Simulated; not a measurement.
# AgF (NiAs type): Wannier functions and tight-binding models

Where do the localised orbitals of AgF (NiAs type) sit, how far are they spread, and how do the settings change that? Plan: PBE, anion s p, 6×6×4; PBE, anion s p, 6×6×2; PBE, anion s p, 12×12×4; PBE, anion p, 6×6×4; PBE, metal d and anion p, 6×6×4; PBE, metal d, 6×6×4; r2SCAN, anion s p, 6×6×4; r2SCAN, metal d and anion p, 6×6×4; r2SCAN, anion p, 6×6×4; HSE06, anion s p, 6×6×4 (level, trial orbitals, Wannier mesh).

Computed with an electronic-structure code (plane waves, PAW, unless a step's input says otherwise).

1 further run of the same task is left out (it didn't finish).

**1. Starting point**

It takes space group P6_3/mmc (No. 194, hexagonal). Conventional cell: a = 3.161 Å, b = 3.161 Å, c = 6.632 Å, α = 90.00°, β = 90.00°, γ = 120.00°. Ag (site symmetry -3m) is surrounded by 6 F at 2.47 Å. Around F (site symmetry -6m2) lie 6 Ag at 2.47 Å.

Structure file:

```cif
data_structure
_symmetry_space_group_name_H-M 'P 1'
_symmetry_Int_Tables_number 1
_cell_length_a 3.1613
_cell_length_b 3.1613
_cell_length_c 6.6320
_cell_angle_alpha 90.000
_cell_angle_beta 90.000
_cell_angle_gamma 120.000
_cell_volume 57.40
loop_
_atom_site_label
_atom_site_type_symbol
_atom_site_fract_x
_atom_site_fract_y
_atom_site_fract_z
_atom_site_occupancy
Ag1 Ag 0.00000 0.00000 0.00000 1
Ag2 Ag 0.00000 0.00000 0.50000 1
F1 F 0.33333 0.66667 0.25000 1
F2 F 0.66667 0.33333 0.75000 1
```

The cell was relaxed beforehand with r2SCAN; those runs aren't shown.

**2. PBE, anion s p, 6×6×4**

The input, input.yaml:

```yaml
crystal:
  lattice:
    - [3.1613430674, 0.0, 0.0]
    - [-1.5806715337, 2.7378034064, 0.0]
    - [0.0, 0.0, 6.6320387685]
  atoms:
    - { symbol: Ag, position: [0.0, 0.0, 0.0] }
    - { symbol: Ag, position: [0.0, 0.0, 0.5] }
    - { symbol: F, position: [0.3333333333, 0.6666666667, 0.25] }
    - { symbol: F, position: [0.6666666667, 0.3333333333, 0.75] }
kpoints:
  mp_grid: { grid: [9, 9, 4] }
  band_path:
    path:
      - [[0.0, 0.0, 0.0], [0.5, -7.594068722998e-18, 5.412415705209e-20], [0.3333333333333, 0.3333333333333, 1.082483141032e-19], [0.0, 0.0, 0.0], [-4.697588804685e-49, -2.501244229156e-36, 0.5], [0.5, -7.58402523272e-18, 0.5], [0.3333333333333, 0.3333333333333, 0.5], [-4.697588804685e-49, -2.501244229156e-36, 0.5]]
      - [[0.5, -7.58402523272e-18, 0.5], [0.5, -7.594068722998e-18, 5.412415705209e-20]]
      - [[0.3333333333333, 0.3333333333333, 0.5], [0.3333333333333, 0.3333333333333, 1.082483141032e-19]]
    npoints: 10
hamiltonian:
  xc: pbe
scf:
  occupations: { method: fermi_dirac, width: 0.02 }
  n_extra_bands: 6
output:
  forces: false
  stress: false
  eigenvalues: true
  wannier:
    kmesh: [6, 6, 4]
    projections: [{ species: F, l: s, shell: 2 }, { species: F, l: p, shell: 2 }]
    minimise: true
    write_hr: true
    conv_tol: 1.0e-08
    max_iter: 3000
```

Started as:

```
$ dft run input.yaml --threads 4 --pin off --max-ram 3686MiB --backend cpu --events-out ev --progress --plain --runs-dir out
```

Log:

```text
Warning: RAYON_NUM_THREADS=4 ignored (pool sized by the plan → 4); use --threads N
scf.n_extra_bands = 6 over 26 filled bands (N_el = 52.0): the run solves 32 bands
Engine: dft, aarch64-unknown-linux-gnu
Pseudopotentials: kind: paw
Pseudopotential: Ag, paw, valence charge 19, recommended cutoff 420 eV (normal), Ag.paw
Pseudopotential: F, paw, valence charge 7, recommended cutoff 420 eV (normal), F.paw
Functional definition: PBE
  parameter kappa = 0.804
  parameter beta = 0.06672455060314922
  exchange = pbe_x(kappa = kappa, mu = beta*pi^2/3)
  correlation = pbe_c(beta = beta)
Crystal: 4 atoms, lattice volume = 57.401 Å³
Basis set: ecut = 420 eV, 1115 PW (Γ)
Bands: 32, of which v1, the nominal top of the filled ones, is band 26 counted from 1 (25 counted from 0)
Symmetry: 24 space group operations
Space group: P63/mmc (ITA 194), of the structure as read, at distance tolerance 3.9e-5 Å
k-points: 36 of 324
Non-local potential: Ag, projectors of the file, l = 0: 3, l = 1: 2, l = 2: 2, l = 3: 1
Non-local potential: F, projectors of the file, l = 0: 2, l = 1: 2, l = 2: 1
PAW form: soft (Blöchl's): semilocal exchange-correlation on the pseudo side does not see the compensation charge
PAW one-centre angular grid: Ag, 590 points (default); XC on 64 Gauss nodes
PAW one-centre angular grid: F, 110 points (default); XC on 64 Gauss nodes
Initial density: superposition of atomic densities (neutral atoms: chi_scale 0, normalization atom), corrected by the library's trained network
Initial wavefunctions: pseudopotential atomic-orbital guess
Functional: x = pbe(κ = 0.804, μ = 0.2195149727645171), c = pbe(β = 0.06672455060314922)
SCF iter   1: F=—  HF=-16795.900918 eV  |F-HF|=—  |Δ(HF+E_count)|=         —  Δρ=1.74e-3  dr2=9.12e-4  ethr=1.77e-3  ⟨swp⟩=5.4  Hψ=4200  notcnv=0
preconditioner: auto → LDOS  [insulator: Δε(μ)=0.072 eV  Ē_g=12.995 eV  σ=0.020 eV  W_gap=0.71  n_scr=22 (ndim 8)  ℏωp=29.4 eV  f_vac=0.042  D(μ)=0.46/eV (n_scr^D=2)  ε∞_Penn≈6.1  β→1.0]
SCF iter   2: F=—  HF=-16795.903138 eV  |F-HF|=—  |Δ(HF+E_count)|=   2.22e-3  Δρ=1.93e-3  dr2=1.36e-3  ethr=1.75e-6  ⟨swp⟩=2.0  Hψ=2535  notcnv=0  defer=58
SCF iter   3: F=—  HF=-16795.902776 eV  |F-HF|=—  |Δ(HF+E_count)|=   3.63e-4  Δρ=5.09e-4  dr2=1.06e-4  ethr=1.75e-6  ⟨swp⟩=2.0  Hψ=2050  notcnv=0  defer=58
SCF iter   4: F=—  HF=-16795.902737 eV  |F-HF|=—  |Δ(HF+E_count)|=   3.88e-5  Δρ=1.07e-4  dr2=3.70e-6  ethr=2.04e-7  ⟨swp⟩=2.0  Hψ=1658  notcnv=0  defer=58
SCF iter   5: F=—  HF=-16795.902736 eV  |F-HF|=—  |Δ(HF+E_count)|=   4.42e-7  Δρ=1.09e-5  dr2=5.26e-8  ethr=7.11e-9  ⟨swp⟩=2.0  Hψ=1736  notcnv=0  defer=58
SCF iter   6: F=-16795.902736 eV  HF=-16795.902736 eV  |F-HF|=1.89e-10  |Δ(HF+E_count)|=   2.51e-8  Δρ=1.43e-6  dr2=6.51e-10  ethr=1.01e-10  ⟨swp⟩=4.4  Hψ=3653  notcnv=0
SCF 1 converged in 6 iterations: F = -16795.902736 eV  dr2 = 6.51e-10
NSCF: frozen V_eff on 93 k-points
NSCF: frozen V_eff on 25 k-points
WARN: eigensolver did not converge (k=1): 1 band(s) unlocked after 20 sweeps at ethr=1.29e-12 eV (storage-precision floor; scheduled 1.00e-12 eV) (lowest unlocked band 31, counted from 0; max residual 3.43e-5 eV among the unlocked bands, 3.43e-5 eV over every band; other slots of this pass that fall short are told together in one closing line; warning suppressed until the next SCF loop or pass starts)
the Wannier pass solved 25 of the 144 points of its mesh, and has the states at the others by symmetry: states obtained by the crystal's operations at points that were solved too leave a residual of 5.41e-13 eV (read by the count's bands and the next), within 5.56e-6 eV
SCF converged after 6 iterations
Free energy (F): -16795.902736 eV
Harris-Foulkes:  -16795.902736 eV  (|F-HF|=1.89e-10)
Internal energy: -16795.901856 eV  (E = F + TS)
E sigma→0 (E₀):  -16795.902296 eV
Entropy (-TS):   -0.000880 eV (-0.220 meV/atom)
Fermi energy:    9.765859 eV
--- Per-component energies (eV) ---
  E_band       = -649.103903
  E_kinetic    = 1468.581269
  E_local      = -6064.428890  (includes V_loc(G=0)·N_el)
  E_nonlocal   = 316.039435
  E_hartree    = 2632.388495
  E_xc         = -525.136243
  E_vxc        = -668.545633  (∫ρ·V_xc dr)
  E_paw        = -8211.839911  (= ΣΔE_a)
  E_vpaw       = -965.531940  (= ΣTr[D̂ρ^β])
  E_aug_tail   = 0.004597  (compensation charges beyond the density's cutoff)
  E_ewald      = -6411.510609
  E_smearing   = -0.000880  (= −TS)
  E_closure    = 0.000000  (closes the sum)
  Σ components = -16795.902736   (vs F -16795.902736, Δ=0.00e0)
--- Band table (eV; the first three rows and the last of 36) ---
  k-point 0: bands = ["-79.4984", "-79.4977", "-43.0436", "-43.0436", "-43.0425", "-43.0425", "-43.0040", "-42.9875", "-12.3699", "-12.2575", "4.0457", "5.9017", "5.9017", "6.0428", "6.8346", "6.8995", "6.8995", "7.6897", "7.6897", "7.9324", "7.9324", "8.0903", "8.5230", "8.5230", "9.2670", "9.2877", "9.2877", "14.0369", "15.1692", "23.2217", "25.2007", "26.3846"]
  k-point 1: bands = ["-79.4983", "-79.4978", "-43.0434", "-43.0434", "-43.0427", "-43.0427", "-43.0016", "-42.9899", "-12.3536", "-12.2741", "4.2313", "5.5030", "5.9976", "5.9976", "6.6482", "6.6482", "7.1696", "7.8539", "7.8539", "7.9470", "7.9473", "7.9473", "8.6101", "8.6101", "9.1745", "9.1745", "9.8015", "12.6592", "16.7572", "21.3730", "26.6852", "26.6852"]
  k-point 2: bands = ["-79.4981", "-79.4981", "-43.0430", "-43.0430", "-43.0430", "-43.0430", "-42.9957", "-42.9957", "-12.3141", "-12.3141", "4.7562", "4.7562", "6.2685", "6.2685", "6.2685", "6.2685", "7.5957", "7.5957", "7.9585", "7.9585", "7.9585", "7.9585", "8.8880", "8.8880", "8.8880", "8.8880", "11.0661", "11.0661", "18.9836", "18.9836", "27.5409", "27.5409"]
  k-point 35: bands = ["-79.4947", "-79.4947", "-43.0736", "-43.0736", "-43.0735", "-43.0735", "-42.9900", "-42.9900", "-12.1071", "-12.1071", "5.0157", "5.0157", "5.3261", "5.3261", "5.4338", "5.4338", "7.8747", "7.8747", "8.1690", "8.1690", "8.4156", "8.4156", "8.5920", "8.5920", "9.7393", "9.7393", "16.9052", "16.9052", "17.5321", "17.5321", "18.3729", "18.3729"]
Wannier search: line search 1 of at most 3000: gauge-dependent spread (as the search counts it) 1.3929937 Å², largest recent change 3.7e-2 Å² and fall left 5.8e-3 Å² against conv_tol 1.0e-8 Å², 0 stops escaped
```

Run time: 5.2 s. Hardware: 4 threads of Arm Neoverse N1, shared host; peak memory 0.36 GiB.

The eigensolver's warning concerns residuals under 0.0001 eV, too small to move the results.

wannier.win, as written (k points left out):

```
! dft wannier90 interface
! projections by site (counted from 0) and shell: 2 2S, 3 2S, 2 2P, 3 2P
! states of the run's bands (counted from 1): 9-10, combinations of 11-17
! their least projectability: 0.5114
num_bands = 8
num_wann  = 8
num_iter  = 2000
conv_tol = 1e-8
conv_window = 5
guiding_centres = true
write_hr = true

begin unit_cell_cart
Ang
  3.1613430673733145  0.0  0.0
  -1.5806715336866572  2.7378034064231103  0.0
  0.0  0.0  6.6320387685
end unit_cell_cart

begin atoms_frac
Ag  0.0  0.0  0.0
Ag  0.0  0.0  0.5
F  0.3333333333333333  0.6666666666666666  0.25
F  0.6666666666666666  0.3333333333333333  0.75
end atoms_frac

mp_grid = 6 6 4
```

wannier.win names the bands that the functions span: 9-10, combinations of 11-17 (counted from 1; 26 are filled by count, though the bands overlap). Combinations are drawn from entangled bands, so such a model needn't follow any one band.

The head of wannier.spreads.toml:

```toml
omega_i_ang2 = 9.903188996117166
omega_d_ang2 = 0.0033237042870290986
omega_od_ang2 = 0.6961027714465933
omega_total_ang2 = 10.602615471850788
least_projectability = 0.5114381471750581
b_vectors_match_mmn = true
n_iter = 33
converged = true
rejected_fitted_steps = 1
```

The functions (centres in Å, on-site energies from the highest level of the last filled band):

| n | x | y | z | spread (Å²) | on-site (eV) | nearest atoms | distance (Å) |
| --- | --- | --- | --- | --- | --- | --- | --- |
| 1 | 0.278 | 1.986 | 1.751 | 1.297 | -8.740 | F3 | 0.33 |
| 2 | 1.859 | 0.752 | 5.067 | 1.297 | -8.740 | F4 | 0.33 |
| 3 | 0.000 | 1.825 | 1.379 | 1.410 | -8.528 | F3 | 0.28 |
| 4 | -0.278 | 1.986 | 1.751 | 1.297 | -8.740 | F3 | 0.33 |
| 5 | 0.000 | 1.504 | 1.751 | 1.297 | -8.740 | F3 | 0.33 |
| 6 | 1.581 | 0.913 | 4.695 | 1.410 | -8.528 | F4 | 0.28 |
| 7 | 1.302 | 0.752 | 5.067 | 1.297 | -8.740 | F4 | 0.33 |
| 8 | 1.581 | 1.234 | 5.067 | 1.297 | -8.740 | F4 | 0.33 |

The largest hoppings ⟨m, 0|H|n, R⟩, one of each Hermitian pair (signs follow the phases of the functions):

| m | n | R | distance (Å) | t (eV) |
| --- | --- | --- | --- | --- |
| 4 | 5 | 0 0 0 | 0.56 | -4.643 |
| 2 | 7 | 0 0 0 | 0.56 | 4.643 |
| 1 | 5 | 0 0 0 | 0.56 | 4.643 |
| 2 | 8 | 0 0 0 | 0.56 | -4.643 |
| 1 | 4 | 0 0 0 | 0.56 | 4.643 |
| 7 | 8 | 0 0 0 | 0.56 | 4.643 |
| 3 | 4 | 0 0 0 | 0.49 | -4.164 |
| 2 | 6 | 0 0 0 | 0.49 | 4.164 |

Interpolated bands at the corners of the path, eV from the highest level of the last filled band:

| point | e1 | e2 | e3 | e4 | e5 | e6 | e7 | e8 |
| --- | --- | --- | --- | --- | --- | --- | --- | --- |
| Γ | -22.11 | -22.00 | -5.69 | -3.84 | -3.84 | -3.70 | -2.84 | -2.84 |
| M | -21.89 | -21.85 | -5.34 | -5.04 | -4.35 | -4.07 | -4.02 | -3.19 |
| K | -21.85 | -21.85 | -4.73 | -4.58 | -4.58 | -4.58 | -4.58 | -3.84 |
| Γ | -22.11 | -22.00 | -5.69 | -3.84 | -3.84 | -3.70 | -2.84 | -2.84 |
| A | -22.05 | -22.05 | -4.98 | -4.98 | -3.47 | -3.47 | -3.47 | -3.47 |
| L | -21.87 | -21.87 | -4.96 | -4.96 | -4.58 | -4.58 | -3.71 | -3.71 |
| H | -21.85 | -21.85 | -4.72 | -4.72 | -4.41 | -4.41 | -4.31 | -4.31 |
| A | -22.05 | -22.05 | -4.98 | -4.98 | -3.47 | -3.47 | -3.47 | -3.47 |
| L | -21.87 | -21.87 | -4.96 | -4.96 | -4.58 | -4.58 | -3.71 | -3.71 |
| M | -21.89 | -21.85 | -5.34 | -5.04 | -4.35 | -4.07 | -4.02 | -3.19 |
| H | -21.85 | -21.85 | -4.72 | -4.72 | -4.41 | -4.41 | -4.31 | -4.31 |
| K | -21.85 | -21.85 | -4.73 | -4.58 | -4.58 | -4.58 | -4.58 | -3.84 |

Along the path each interpolated band stays within 0.00, 0.00, 0.01, 0.02, 0.02, 0.03, 0.03, 0.04 eV of the nearest computed level, from the lowest band up.

**3. PBE, anion s p, 6×6×2**

input.yaml, as its differences from that of step 2:

```diff
@@ -28,3 +28,3 @@
   wannier:
-    kmesh: [6, 6, 4]
+    kmesh: [6, 6, 2]
     projections: [{ species: F, l: s, shell: 2 }, { species: F, l: p, shell: 2 }]
```

Started as:

```
$ dft run input.yaml --threads 4 --pin off --max-ram 3686MiB --backend cpu --events-out ev --progress --plain --runs-dir out
```

Log, cut to the lines that bear on the results:

```text
Warning: RAYON_NUM_THREADS=4 ignored (pool sized by the plan → 4); use --threads N
scf.n_extra_bands = 6 over 26 filled bands (N_el = 52.0): the run solves 32 bands
[...]
Pseudopotentials: kind: paw
Pseudopotential: Ag, paw, valence charge 19, recommended cutoff 420 eV (normal), Ag.paw
Pseudopotential: F, paw, valence charge 7, recommended cutoff 420 eV (normal), F.paw
Functional definition: PBE
[...]
Crystal: 4 atoms, lattice volume = 57.401 Å³
[...]
SCF converged after 6 iterations
Free energy (F): -16795.902736 eV
[...]
E sigma→0 (E₀):  -16795.902296 eV
Entropy (-TS):   -0.000880 eV (-0.220 meV/atom)
Fermi energy:    9.765859 eV
[...]
--- Band table (eV; the first three rows and the last of 36) ---
[...]
Wannier search: line search 1 of at most 3000: gauge-dependent spread (as the search counts it) 1.4147286 Å², largest recent change 3.6e-2 Å² and fall left 8.8e-3 Å² against conv_tol 1.0e-8 Å², 0 stops escaped
```

Run time: 4.5 s. Hardware: 4 threads of Arm Neoverse N1, shared host; peak memory 0.35 GiB.

wannier.win names the bands that the functions span: 9-10, combinations of 11-17 (counted from 1; 26 are filled by count, though the bands overlap). Combinations are drawn from entangled bands, so such a model needn't follow any one band.

The head of wannier.spreads.toml:

```toml
omega_i_ang2 = 9.439686474362134
omega_d_ang2 = 0.00384188443690552
omega_od_ang2 = 0.7460236400506918
omega_total_ang2 = 10.189551998849732
least_projectability = 0.5114381471915181
b_vectors_match_mmn = true
n_iter = 29
converged = true
rejected_fitted_steps = 1
```

The functions (centres in Å, on-site energies from the highest level of the last filled band):

| n | x | y | z | spread (Å²) | on-site (eV) | nearest atoms | distance (Å) |
| --- | --- | --- | --- | --- | --- | --- | --- |
| 1 | 0.000 | 1.500 | 1.568 | 1.237 | -8.890 | F3 | 0.34 |
| 2 | 1.581 | 1.238 | 5.064 | 1.237 | -8.890 | F4 | 0.34 |
| 3 | 0.000 | 1.825 | 1.937 | 1.385 | -8.077 | F3 | 0.28 |
| 4 | -0.282 | 1.988 | 1.568 | 1.237 | -8.890 | F3 | 0.34 |
| 5 | 0.282 | 1.988 | 1.568 | 1.237 | -8.890 | F3 | 0.34 |
| 6 | 1.581 | 0.913 | 4.695 | 1.385 | -8.077 | F4 | 0.28 |
| 7 | 1.862 | 0.750 | 5.064 | 1.237 | -8.890 | F4 | 0.34 |
| 8 | 1.299 | 0.750 | 5.064 | 1.237 | -8.890 | F4 | 0.34 |

Along the path each interpolated band stays within 0.00, 0.00, 0.04, 0.10, 0.02, 0.04, 0.04, 0.04 eV of the nearest computed level, from the lowest band up.

**4. PBE, anion s p, 12×12×4**

input.yaml, as its differences from that of step 3:

```diff
@@ -28,3 +28,3 @@
   wannier:
-    kmesh: [6, 6, 2]
+    kmesh: [12, 12, 4]
     projections: [{ species: F, l: s, shell: 2 }, { species: F, l: p, shell: 2 }]
@@ -34 +34,5 @@
     max_iter: 3000
+  write_density: true
+  write_potential: true
+  elf: true
+  volumetric_format: npy
```

Started as:

```
$ dft run input.yaml --threads 4 --pin off --max-ram 3686MiB --backend cpu --events-out ev --progress --plain --runs-dir out
```

Log, cut to the lines that bear on the results:

```text
Warning: RAYON_NUM_THREADS=4 ignored (pool sized by the plan → 4); use --threads N
scf.n_extra_bands = 6 over 26 filled bands (N_el = 52.0): the run solves 32 bands
[...]
Pseudopotentials: kind: paw
Pseudopotential: Ag, paw, valence charge 19, recommended cutoff 420 eV (normal), Ag.paw
Pseudopotential: F, paw, valence charge 7, recommended cutoff 420 eV (normal), F.paw
Functional definition: PBE
[...]
Crystal: 4 atoms, lattice volume = 57.401 Å³
Basis set: ecut = 420 eV, 1115 PW (Γ)
Bands: 32, of which v1, the nominal top of the filled ones, is band 26 counted from 1 (25 counted from 0)
Symmetry: 24 space group operations
Space group: P63/mmc (ITA 194), of the structure as read, at distance tolerance 3.9e-5 Å
k-points: 36 of 324
[...]
WARN: eigensolver did not converge (k=1): 1 band(s) unlocked after 20 sweeps at ethr=1.29e-12 eV (storage-precision floor; scheduled 1.00e-12 eV) (lowest unlocked band 31, counted from 0; max residual 3.43e-5 eV among the unlocked bands, 3.43e-5 eV over every band; other slots of this [...]
WARN: eigensolver did not converge in 3 slots of this pass, the one above among them; of largest residual over every band (k=1): 1 band(s) unlocked (lowest unlocked band 31, counted from 0; max residual 3.43e-5 eV among the unlocked bands, 3.43e-5 eV over every band); of lowest unlocked [...]
the Wannier pass solved 61 of the 576 points of its mesh, and has the states at the others by symmetry: states obtained by the crystal's operations at points that were solved too leave a residual of 5.82e-13 eV (read by the count's bands and the next), within 6.67e-6 eV
SCF converged after 6 iterations
Free energy (F): -16795.902736 eV
[...]
E sigma→0 (E₀):  -16795.902296 eV
Entropy (-TS):   -0.000880 eV (-0.220 meV/atom)
Fermi energy:    9.765859 eV
[...]
--- Band table (eV; the first three rows and the last of 36) ---
[...]
Wannier search: line search 1 of at most 3000: gauge-dependent spread (as the search counts it) 1.3739293 Å², largest recent change 4.4e-2 Å² and fall left 3.0e-3 Å² against conv_tol 1.0e-8 Å², 0 stops escaped
```

Run time: 9.4 s. Hardware: 4 threads of Arm Neoverse N1, shared host; peak memory 0.64 GiB.

The eigensolver's warning concerns residuals under 0.0001 eV, too small to move the results.

wannier.win names the bands that the functions span: 9-10, combinations of 11-17 (counted from 1; 26 are filled by count, though the bands overlap). Combinations are drawn from entangled bands, so such a model needn't follow any one band.

The head of wannier.spreads.toml:

```toml
omega_i_ang2 = 10.44759180488029
omega_d_ang2 = 0.003357337639289606
omega_od_ang2 = 0.6431784960579037
omega_total_ang2 = 11.094127638577483
least_projectability = 0.5114381471600691
b_vectors_match_mmn = true
n_iter = 27
converged = true
rejected_fitted_steps = 1
```

The functions (centres in Å, on-site energies from the highest level of the last filled band):

| n | x | y | z | spread (Å²) | on-site (eV) | nearest atoms | distance (Å) |
| --- | --- | --- | --- | --- | --- | --- | --- |
| 1 | -0.278 | 1.986 | 1.749 | 1.362 | -8.803 | F3 | 0.33 |
| 2 | 1.859 | 0.752 | 5.065 | 1.362 | -8.803 | F4 | 0.33 |
| 3 | 0.000 | 1.825 | 1.384 | 1.460 | -8.341 | F3 | 0.27 |
| 4 | 0.278 | 1.986 | 1.749 | 1.362 | -8.803 | F3 | 0.33 |
| 5 | 0.000 | 1.504 | 1.749 | 1.362 | -8.803 | F3 | 0.33 |
| 6 | 1.581 | 0.913 | 4.700 | 1.460 | -8.341 | F4 | 0.27 |
| 7 | 1.303 | 0.752 | 5.065 | 1.362 | -8.803 | F4 | 0.33 |
| 8 | 1.581 | 1.233 | 5.065 | 1.362 | -8.803 | F4 | 0.33 |

Along the path each interpolated band stays within 0.00, 0.00, 0.01, 0.02, 0.00, 0.02, 0.01, 0.00 eV of the nearest computed level, from the lowest band up.

(Continued in part 2 of 4.)
